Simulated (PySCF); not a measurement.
# MnH₆O₆: ligand-field states

Wanted: ligand-field states for MnH₆O₆.

Programs: PySCF 2.14.0, with routines of our own; each step states its level. All values are computed. Atoms count from 0.

## Step 1: The system as given

13 atoms, charge 0, states of the metal's open shell are computed; geometry from: model geometry, bond lengths from ionic radii.

## Step 2: Ligand-field states: state-averaged CASSCF

Job settings and geometry (Å):

```
{"job": {"kind": "lf", "basis": {"metal": "x2c-TZVPall", "ligand": "x2c-SVPall"}, "nevpt": true}, "charge": 0, "metal": "Mn", "open_shell": "d1"}
Mn     0.000000     0.000000     0.000000
O      0.000000     0.000000     1.705000
H      0.800000     0.000000     2.245000
O      0.000000     0.000000    -1.705000
H     -0.800000     0.000000    -2.245000
O      1.705000     0.000000     0.000000
H      2.245000     0.800000     0.000000
O     -1.705000     0.000000     0.000000
H     -2.245000    -0.800000     0.000000
O      0.000000     1.705000     0.000000
H      0.000000     2.245000     0.800000
O     -0.000000    -1.705000     0.000000
H     -0.000000    -2.245000    -0.800000
```

Method: state-averaged CASSCF of the metal d shell, SC-NEVPT2 on the averaged canonical orbitals, state-interaction spin-orbit coupling.

Command:

```console
$ OMP_NUM_THREADS=1 python lf_run.py task.json out
```

The driver reads the jobs from task.json and runs them one after another.

Output:

```text
basis functions 162, electrons 79, active (1e, 5o)
stage 1: DIIS on the effective Fock matrix, level shift 0.30
cycle   1  E = -1604.8612903010  dE = -1.605e+03  max|g| = 1.895e+00
cycle   2  E = -1606.7524667689  dE = -1.891e+00  max|g| = 6.349e-01
cycle   3  E = -1605.1229125284  dE =  1.630e+00  max|g| = 1.779e+00
cycle   4  E = -1606.7575133236  dE = -1.635e+00  max|g| = 6.279e-01
cycle   5  E = -1605.7186737556  dE =  1.039e+00  max|g| = 1.725e+00
cycle   6  E = -1606.8067614861  dE = -1.088e+00  max|g| = 5.530e-01
cycle   7  E = -1606.4689549828  dE =  3.378e-01  max|g| = 7.791e-01
cycle   8  E = -1606.6892045495  dE = -2.202e-01  max|g| = 5.886e-01
cycle   9  E = -1606.6331083411  dE =  5.610e-02  max|g| = 6.928e-01
cycle  10  E = -1606.6810339766  dE = -4.793e-02  max|g| = 5.812e-01
cycle  11  E = -1606.6763652725  dE =  4.669e-03  max|g| = 5.256e-01
...
cycle  33  E = -1609.2768586759  dE = -2.186e-06  max|g| = 4.166e-04
cycle  34  E = -1609.2768595734  dE = -8.975e-07  max|g| = 3.800e-04
cycle  35  E = -1609.2768600085  dE = -4.351e-07  max|g| = 3.797e-04
cycle  36  E = -1609.2768601452  dE = -1.367e-07  max|g| = 5.395e-04
cycle  37  E = -1609.2768603284  dE = -1.832e-07  max|g| = 1.984e-04
cycle  38  E = -1609.2768604206  dE = -9.216e-08  max|g| = 1.202e-04
cycle  39  E = -1609.2768604851  dE = -6.452e-08  max|g| = 7.374e-05
cycle  40  E = -1609.2768604974  dE = -1.231e-08  max|g| = 2.667e-05
cycle  41  E = -1609.2768605004  dE = -2.969e-09  max|g| = 1.541e-05
cycle  42  E = -1609.2768605013  dE = -8.995e-10  max|g| = 1.401e-05
cycle  43  E = -1609.2768605018  dE = -5.020e-10  max|g| = 9.889e-06
converged average energy = -1609.2768605018

 mult deg   label        CASSCF/cm-1   NEVPT2/cm-1
   2   1   2Ag                 0.0           0.0
   2   2   2Eg              -601.4         212.9
   2   2   2Eg             35252.1       36564.9

spin-orbit levels / cm-1
      0.00  x2  2Ag 0.84 2Eg 0.16
    123.21  x2  2Eg 1.00
    581.67  x2  2Eg 0.84 2Ag 0.16
  36644.18  x2  2Eg 1.00
  36683.57  x2  2Eg 1.00
```

Run time: 15 s. Hardware: 1 thread of Intel Xeon Platinum 8488C, shared host; peak memory 0.37 GiB.

Warnings kept with the result: strongly covalent, metal-shell active space is small for this complex.

From this job:

```tsv
quantity	value
spin-orbit constant ζ	300 cm⁻¹
```

Powder susceptibility:

```tsv
T (K)	χT (cm³ K/mol)	μ(eff)
2	0.084	0.82
5	0.086	0.83
10	0.090	0.85
20	0.097	0.88
30	0.104	0.91
50	0.116	0.96
75	0.130	1.02
100	0.144	1.07
150	0.177	1.19
200	0.211	1.30
250	0.244	1.40
300	0.273	1.48
```

## Step 3: Ligand-field states: state-averaged CASSCF (bond length × 0.92)

Job settings and geometry (Å):

```
{"job": {"kind": "lf", "basis": {"metal": "x2c-TZVPall", "ligand": "x2c-SVPall"}, "nevpt": true, "reuse": true}, "charge": 0, "metal": "Mn", "open_shell": "d1"}
Mn     0.000000     0.000000     0.000000
O      0.000000     0.000000     1.568600
H      0.800000     0.000000     2.108600
O      0.000000     0.000000    -1.568600
H     -0.800000     0.000000    -2.108600
O      1.568600     0.000000     0.000000
H      2.108600     0.800000     0.000000
O     -1.568600     0.000000     0.000000
H     -2.108600    -0.800000     0.000000
O      0.000000     1.568600     0.000000
H      0.000000     2.108600     0.800000
O     -0.000000    -1.568600     0.000000
H     -0.000000    -2.108600    -0.800000
```

Method: state-averaged CASSCF of the metal d shell, SC-NEVPT2 on the averaged canonical orbitals, state-interaction spin-orbit coupling.

Output:

```text
basis functions 162, electrons 79, active (1e, 5o)
start from the orbitals of the previous structure
stage 1: DIIS on the effective Fock matrix, level shift 0.30
cycle   1  E = -1594.0254495113  dE = -1.594e+03  max|g| = 1.105e+01
cycle   2  E = -1602.7414464565  dE = -8.716e+00  max|g| = 1.599e+00
cycle   3  E = -1606.6554915384  dE = -3.914e+00  max|g| = 1.594e+00
cycle   4  E = -1603.3992746378  dE =  3.256e+00  max|g| = 1.926e+00
cycle   5  E = -1606.1091169940  dE = -2.710e+00  max|g| = 6.938e-01
cycle   6  E = -1601.5831209096  dE =  4.526e+00  max|g| = 2.331e+00
cycle   7  E = -1605.6680440911  dE = -4.085e+00  max|g| = 1.033e+00
cycle   8  E = -1603.5329312876  dE =  2.135e+00  max|g| = 2.053e+00
cycle   9  E = -1606.1114092722  dE = -2.578e+00  max|g| = 9.961e-01
cycle  10  E = -1604.2978938267  dE =  1.814e+00  max|g| = 1.990e+00
cycle  11  E = -1606.0996734108  dE = -1.802e+00  max|g| = 1.102e+00
cycle  12  E = -1603.9584484131  dE =  2.141e+00  max|g| = 2.306e+00
cycle  13  E = -1605.6507319994  dE = -1.692e+00  max|g| = 1.574e+00
cycle  14  E = -1603.2681380060  dE =  2.383e+00  max|g| = 2.506e+00
cycle  15  E = -1605.1322619636  dE = -1.864e+00  max|g| = 1.800e+00
stage 2: quasi-Newton rotations from the point of smallest gradient
cycle  17  E = -1606.8631360735  dE = -7.540e-01  max|g| = 9.155e-01
cycle  18  E = -1607.5778664715  dE = -7.147e-01  max|g| = 1.040e+00
cycle  20  E = -1608.2955666492  dE = -7.177e-01  max|g| = 6.848e-01
cycle  21  E = -1608.7286181225  dE = -4.331e-01  max|g| = 4.485e-01
cycle  23  E = -1608.9839811053  dE = -2.554e-01  max|g| = 2.761e-01
cycle  25  E = -1609.0378271176  dE = -5.385e-02  max|g| = 1.579e-01
cycle  26  E = -1609.0665953682  dE = -2.877e-02  max|g| = 1.215e-01
cycle  28  E = -1609.0719710827  dE = -5.376e-03  max|g| = 5.415e-02
cycle  29  E = -1609.0750300330  dE = -3.059e-03  max|g| = 5.900e-02
cycle  30  E = -1609.0775594899  dE = -2.529e-03  max|g| = 1.739e-02
cycle  31  E = -1609.0781798456  dE = -6.204e-04  max|g| = 8.264e-03
cycle  32  E = -1609.0783544883  dE = -1.746e-04  max|g| = 2.900e-03
cycle  33  E = -1609.0783738842  dE = -1.940e-05  max|g| = 1.687e-03
cycle  34  E = -1609.0783803521  dE = -6.468e-06  max|g| = 6.033e-04
cycle  35  E = -1609.0783815119  dE = -1.160e-06  max|g| = 3.091e-04
cycle  36  E = -1609.0783818488  dE = -3.369e-07  max|g| = 1.363e-04
cycle  37  E = -1609.0783819129  dE = -6.413e-08  max|g| = 5.735e-05
cycle  38  E = -1609.0783819269  dE = -1.398e-08  max|g| = 3.186e-05
cycle  39  E = -1609.0783819289  dE = -2.000e-09  max|g| = 1.634e-05
cycle  40  E = -1609.0783819292  dE = -3.270e-10  max|g| = 5.149e-06
converged average energy = -1609.0783819292

 mult deg   label        CASSCF/cm-1   NEVPT2/cm-1
   2   1   2Ag                 0.0           0.0
   2   2   2Eg              -399.1         125.5
   2   2   2Eg             48093.1       49369.6

spin-orbit levels / cm-1
      0.00  x2  2Ag 0.79 2Eg 0.21
     59.13  x2  2Eg 1.00
    526.44  x2  2Eg 0.79 2Ag 0.21
  49468.14  x2  2Eg 1.00
  49503.46  x2  2Eg 1.00
```

Run time: 13 s. Hardware: 1 thread of Intel Xeon Platinum 8488C, shared host; peak memory 0.38 GiB.

Warnings kept with the result: strongly covalent, metal-shell active space is small for this complex.

Key values:

```tsv
quantity	value
spin-orbit constant ζ	308 cm⁻¹
```

Powder susceptibility:

```tsv
T (K)	χT (cm³ K/mol)	μ(eff)
2	0.049	0.62
20	0.063	0.71
100	0.119	0.98
300	0.269	1.47
```

## Step 4: Ligand-field states: state-averaged CASSCF (bond length × 0.95)

Job settings and geometry (Å):

```
{"job": {"kind": "lf", "basis": {"metal": "x2c-TZVPall", "ligand": "x2c-SVPall"}, "nevpt": true, "reuse": true}, "charge": 0, "metal": "Mn", "open_shell": "d1"}
Mn     0.000000     0.000000     0.000000
O      0.000000     0.000000     1.619800
H      0.800000     0.000000     2.159800
O      0.000000     0.000000    -1.619800
H     -0.800000     0.000000    -2.159800
O      1.619800     0.000000     0.000000
H      2.159800     0.800000     0.000000
O     -1.619800     0.000000     0.000000
H     -2.159800    -0.800000     0.000000
O      0.000000     1.619800     0.000000
H      0.000000     2.159800     0.800000
O     -0.000000    -1.619800     0.000000
H     -0.000000    -2.159800    -0.800000
```

With the program's defaults for keys left out, this is: state-averaged CASSCF of the metal d shell, SC-NEVPT2 on the averaged canonical orbitals, state-interaction spin-orbit coupling.

Output:

```text
basis functions 162, electrons 79, active (1e, 5o)
start from the orbitals of the previous structure
stage 1: DIIS on the effective Fock matrix, level shift 0.30
cycle   1  E = -1605.3646669662  dE = -1.605e+03  max|g| = 8.125e+00
cycle   2  E = -1608.8191183842  dE = -3.454e+00  max|g| = 6.368e-01
cycle   3  E = -1608.0166030607  dE =  8.025e-01  max|g| = 9.233e-01
cycle   4  E = -1609.0614834015  dE = -1.045e+00  max|g| = 3.031e-01
cycle   5  E = -1609.1655676617  dE = -1.041e-01  max|g| = 1.429e-01
cycle   6  E = -1608.7558354089  dE =  4.097e-01  max|g| = 9.311e-01
cycle   7  E = -1607.2575075904  dE =  1.498e+00  max|g| = 1.975e+00
cycle   8  E = -1605.5793123328  dE =  1.678e+00  max|g| = 2.470e+00
cycle   9  E = -1604.9907542410  dE =  5.886e-01  max|g| = 2.633e+00
cycle  10  E = -1604.7108845749  dE =  2.799e-01  max|g| = 2.418e+00
cycle  11  E = -1604.5955308464  dE =  1.154e-01  max|g| = 2.260e+00
cycle  12  E = -1604.6099960118  dE = -1.447e-02  max|g| = 2.204e+00
cycle  13  E = -1604.6948599988  dE = -8.486e-02  max|g| = 2.803e+00
cycle  14  E = -1604.7998317575  dE = -1.050e-01  max|g| = 2.767e+00
cycle  15  E = -1604.7822702443  dE =  1.756e-02  max|g| = 2.764e+00
stage 2: quasi-Newton rotations from the point of smallest gradient
cycle  18  E = -1609.1784042041  dE = -1.284e-02  max|g| = 6.416e-02
cycle  19  E = -1609.1867421655  dE = -8.338e-03  max|g| = 2.617e-02
cycle  20  E = -1609.1877434376  dE = -1.001e-03  max|g| = 1.415e-02
cycle  21  E = -1609.1882838267  dE = -5.404e-04  max|g| = 4.892e-03
cycle  22  E = -1609.1884008175  dE = -1.170e-04  max|g| = 3.628e-03
cycle  23  E = -1609.1884625440  dE = -6.173e-05  max|g| = 1.975e-03
cycle  24  E = -1609.1884748410  dE = -1.230e-05  max|g| = 1.002e-03
cycle  25  E = -1609.1884771921  dE = -2.351e-06  max|g| = 2.936e-04
cycle  26  E = -1609.1884774472  dE = -2.552e-07  max|g| = 8.937e-05
cycle  27  E = -1609.1884774924  dE = -4.520e-08  max|g| = 4.567e-05
cycle  28  E = -1609.1884775044  dE = -1.198e-08  max|g| = 3.189e-05
cycle  29  E = -1609.1884775081  dE = -3.736e-09  max|g| = 2.793e-05
cycle  30  E = -1609.1884775095  dE = -1.355e-09  max|g| = 1.447e-05
cycle  31  E = -1609.1884775101  dE = -5.919e-10  max|g| = 5.823e-06
converged average energy = -1609.1884775101

 mult deg   label        CASSCF/cm-1   NEVPT2/cm-1
   2   1   2Ag                 0.0           0.0
   2   2   2Eg              -450.6         161.8
   2   2   2Eg             42540.7       44001.8

spin-orbit levels / cm-1
      0.00  x2  2Ag 0.81 2Eg 0.19
     85.99  x2  2Eg 1.00
    548.46  x2  2Eg 0.81 2Ag 0.19
  44092.45  x2  2Eg 1.00
  44128.75  x2  2Eg 1.00
```

Run time: 11 s. Hardware: 1 thread of Intel Xeon Platinum 8488C, shared host; peak memory 0.38 GiB.

Warnings kept with the result: strongly covalent, metal-shell active space is small for this complex.

From this job:

```tsv
quantity	value
spin-orbit constant ζ	306 cm⁻¹
```

Powder susceptibility:

```tsv
T (K)	χT (cm³ K/mol)	μ(eff)
2	0.063	0.71
20	0.077	0.78
100	0.129	1.01
300	0.270	1.47
```

## Step 5: Ligand-field states: state-averaged CASSCF (bond length × 0.98)

Job settings and geometry (Å):

```
{"job": {"kind": "lf", "basis": {"metal": "x2c-TZVPall", "ligand": "x2c-SVPall"}, "nevpt": true, "reuse": true}, "charge": 0, "metal": "Mn", "open_shell": "d1"}
Mn     0.000000     0.000000     0.000000
O      0.000000     0.000000     1.670900
H      0.800000     0.000000     2.210900
O      0.000000     0.000000    -1.670900
H     -0.800000     0.000000    -2.210900
O      1.670900     0.000000     0.000000
H      2.210900     0.800000     0.000000
O     -1.670900     0.000000     0.000000
H     -2.210900    -0.800000     0.000000
O      0.000000     1.670900     0.000000
H      0.000000     2.210900     0.800000
O     -0.000000    -1.670900     0.000000
H     -0.000000    -2.210900    -0.800000
```

Method: state-averaged CASSCF of the metal d shell, SC-NEVPT2 on the averaged canonical orbitals, state-interaction spin-orbit coupling.

Output:

```text
basis functions 162, electrons 79, active (1e, 5o)
start from the orbitals of the previous structure
stage 1: DIIS on the effective Fock matrix, level shift 0.30
cycle   1  E = -1606.1278688468  dE = -1.606e+03  max|g| = 6.932e+00
cycle   2  E = -1608.8930522947  dE = -2.765e+00  max|g| = 8.014e-01
cycle   3  E = -1607.9487304437  dE =  9.443e-01  max|g| = 1.016e+00
cycle   4  E = -1609.0980108834  dE = -1.149e+00  max|g| = 3.352e-01
cycle   5  E = -1609.2329158240  dE = -1.349e-01  max|g| = 1.310e-01
cycle   6  E = -1608.7764590905  dE =  4.565e-01  max|g| = 9.778e-01
cycle   7  E = -1607.0908344672  dE =  1.686e+00  max|g| = 2.102e+00
cycle   8  E = -1605.3540296521  dE =  1.737e+00  max|g| = 2.811e+00
cycle   9  E = -1604.8234107963  dE =  5.306e-01  max|g| = 2.880e+00
cycle  10  E = -1604.6163769309  dE =  2.070e-01  max|g| = 2.825e+00
cycle  11  E = -1604.5471488975  dE =  6.923e-02  max|g| = 2.836e+00
cycle  12  E = -1604.5608353619  dE = -1.369e-02  max|g| = 2.927e+00
cycle  13  E = -1604.6210485417  dE = -6.021e-02  max|g| = 2.945e+00
cycle  14  E = -1604.7018579341  dE = -8.081e-02  max|g| = 2.916e+00
cycle  15  E = -1604.7853377885  dE = -8.348e-02  max|g| = 1.956e+00
stage 2: quasi-Newton rotations from the point of smallest gradient
cycle  18  E = -1609.2448641549  dE = -1.195e-02  max|g| = 6.377e-02
cycle  19  E = -1609.2519464983  dE = -7.082e-03  max|g| = 2.176e-02
cycle  20  E = -1609.2526547883  dE = -7.083e-04  max|g| = 1.271e-02
cycle  21  E = -1609.2530726853  dE = -4.179e-04  max|g| = 4.692e-03
cycle  22  E = -1609.2531823261  dE = -1.096e-04  max|g| = 4.097e-03
cycle  23  E = -1609.2532543340  dE = -7.201e-05  max|g| = 2.229e-03
cycle  24  E = -1609.2532719280  dE = -1.759e-05  max|g| = 1.288e-03
cycle  25  E = -1609.2532762858  dE = -4.358e-06  max|g| = 3.919e-04
cycle  26  E = -1609.2532769797  dE = -6.939e-07  max|g| = 2.306e-04
cycle  27  E = -1609.2532772501  dE = -2.705e-07  max|g| = 1.095e-04
cycle  28  E = -1609.2532773152  dE = -6.501e-08  max|g| = 6.957e-05
cycle  29  E = -1609.2532773429  dE = -2.777e-08  max|g| = 5.684e-05
cycle  30  E = -1609.2532773527  dE = -9.802e-09  max|g| = 4.696e-05
cycle  31  E = -1609.2532773570  dE = -4.264e-09  max|g| = 2.048e-05
cycle  32  E = -1609.2532773582  dE = -1.193e-09  max|g| = 6.018e-06
converged average energy = -1609.2532773582

 mult deg   label        CASSCF/cm-1   NEVPT2/cm-1
   2   1   2Ag                 0.0           0.0
   2   2   2Eg              -524.8         198.0
   2   2   2Eg             37882.6       39316.5

spin-orbit levels / cm-1
      0.00  x2  2Ag 0.83 2Eg 0.17
    113.07  x2  2Eg 1.00
    571.54  x2  2Eg 0.83 2Ag 0.17
  39399.39  x2  2Eg 1.00
  39437.30  x2  2Eg 1.00
```

Run time: 11 s. Hardware: 1 thread of Intel Xeon Platinum 8488C, shared host; peak memory 0.38 GiB.

Warnings kept with the result: strongly covalent, metal-shell active space is small for this complex.

From this job:

```tsv
quantity	value
spin-orbit constant ζ	303 cm⁻¹
```

Powder susceptibility:

```tsv
T (K)	χT (cm³ K/mol)	μ(eff)
2	0.078	0.79
20	0.091	0.85
100	0.140	1.06
300	0.272	1.48
```

## Step 6: Ligand-field states: state-averaged CASSCF (bond length × 1.02)

Job settings and geometry (Å):

```
{"job": {"kind": "lf", "basis": {"metal": "x2c-TZVPall", "ligand": "x2c-SVPall"}, "nevpt": true, "reuse": true}, "charge": 0, "metal": "Mn", "open_shell": "d1"}
Mn     0.000000     0.000000     0.000000
O      0.000000     0.000000     1.739100
H      0.800000     0.000000     2.279100
O      0.000000     0.000000    -1.739100
H     -0.800000     0.000000    -2.279100
O      1.739100     0.000000     0.000000
H      2.279100     0.800000     0.000000
O     -1.739100     0.000000     0.000000
H     -2.279100    -0.800000     0.000000
O      0.000000     1.739100     0.000000
H      0.000000     2.279100     0.800000
O     -0.000000    -1.739100     0.000000
H     -0.000000    -2.279100    -0.800000
```

Method: state-averaged CASSCF of the metal d shell, SC-NEVPT2 on the averaged canonical orbitals, state-interaction spin-orbit coupling.

Output:

```text
basis functions 162, electrons 79, active (1e, 5o)
start from the orbitals of the previous structure
stage 1: DIIS on the effective Fock matrix, level shift 0.30
cycle   1  E = -1605.3693704795  dE = -1.605e+03  max|g| = 7.038e+00
cycle   2  E = -1608.1614506337  dE = -2.792e+00  max|g| = 1.601e+00
cycle   3  E = -1606.5628976991  dE =  1.599e+00  max|g| = 1.583e+00
cycle   4  E = -1609.1278681563  dE = -2.565e+00  max|g| = 3.961e-01
cycle   5  E = -1609.2528477276  dE = -1.250e-01  max|g| = 2.281e-01
cycle   6  E = -1609.2512302808  dE =  1.617e-03  max|g| = 1.111e-01
cycle   7  E = -1609.1870312523  dE =  6.420e-02  max|g| = 2.149e-01
cycle   8  E = -1608.4360561153  dE =  7.510e-01  max|g| = 1.147e+00
cycle   9  E = -1606.6858636954  dE =  1.750e+00  max|g| = 1.996e+00
cycle  10  E = -1605.2271526708  dE =  1.459e+00  max|g| = 3.139e+00
cycle  11  E = -1604.5846955851  dE =  6.425e-01  max|g| = 3.337e+00
cycle  12  E = -1604.2255115283  dE =  3.592e-01  max|g| = 3.426e+00
cycle  13  E = -1603.9880584151  dE =  2.375e-01  max|g| = 3.528e+00
cycle  14  E = -1603.8315453511  dE =  1.565e-01  max|g| = 2.974e+00
cycle  15  E = -1604.1237115026  dE = -2.922e-01  max|g| = 2.502e+00
stage 2: quasi-Newton rotations from the point of smallest gradient
cycle  17  E = -1609.2532087250  dE = -1.978e-03  max|g| = 2.577e-01
cycle  18  E = -1609.2823592230  dE = -2.915e-02  max|g| = 7.552e-02
cycle  19  E = -1609.2861070876  dE = -3.748e-03  max|g| = 2.140e-02
cycle  20  E = -1609.2872592113  dE = -1.152e-03  max|g| = 1.610e-02
cycle  21  E = -1609.2875295680  dE = -2.704e-04  max|g| = 7.891e-03
cycle  22  E = -1609.2876954237  dE = -1.659e-04  max|g| = 7.423e-03
cycle  23  E = -1609.2878011335  dE = -1.057e-04  max|g| = 5.839e-03
cycle  24  E = -1609.2878569931  dE = -5.586e-05  max|g| = 2.455e-03
cycle  25  E = -1609.2878739777  dE = -1.698e-05  max|g| = 1.375e-03
cycle  26  E = -1609.2878789116  dE = -4.934e-06  max|g| = 7.109e-04
cycle  27  E = -1609.2878806222  dE = -1.711e-06  max|g| = 6.113e-04
cycle  28  E = -1609.2878812651  dE = -6.429e-07  max|g| = 2.467e-04
cycle  29  E = -1609.2878814499  dE = -1.848e-07  max|g| = 1.312e-04
cycle  30  E = -1609.2878815155  dE = -6.562e-08  max|g| = 8.447e-05
cycle  31  E = -1609.2878815373  dE = -2.179e-08  max|g| = 4.662e-05
cycle  32  E = -1609.2878815465  dE = -9.232e-09  max|g| = 4.392e-05
cycle  33  E = -1609.2878815500  dE = -3.456e-09  max|g| = 3.053e-05
cycle  34  E = -1609.2878815515  dE = -1.480e-09  max|g| = 1.285e-05
cycle  35  E = -1609.2878815517  dE = -2.251e-10  max|g| = 8.780e-06
converged average energy = -1609.2878815517

 mult deg   label        CASSCF/cm-1   NEVPT2/cm-1
   2   1   2Ag                 0.0           0.0
   2   2   2Eg              -717.7         198.7
   2   2   2Eg             33033.9       34083.2

spin-orbit levels / cm-1
      0.00  x2  2Ag 0.84 2Eg 0.16
    108.19  x2  2Eg 1.00
    572.89  x2  2Eg 0.84 2Ag 0.16
  34163.28  x2  2Eg 1.00
  34204.58  x2  2Eg 1.00
```

Run time: 12 s. Hardware: 1 thread of Intel Xeon Platinum 8488C, shared host; peak memory 0.38 GiB.

Warnings kept with the result: strongly covalent, metal-shell active space is small for this complex.

From this job:

```tsv
quantity	value
spin-orbit constant ζ	298 cm⁻¹
```

Powder susceptibility:

```tsv
T (K)	χT (cm³ K/mol)	μ(eff)
2	0.080	0.80
20	0.093	0.86
100	0.141	1.06
300	0.273	1.48
```

(Continued in part 2 of 2.)
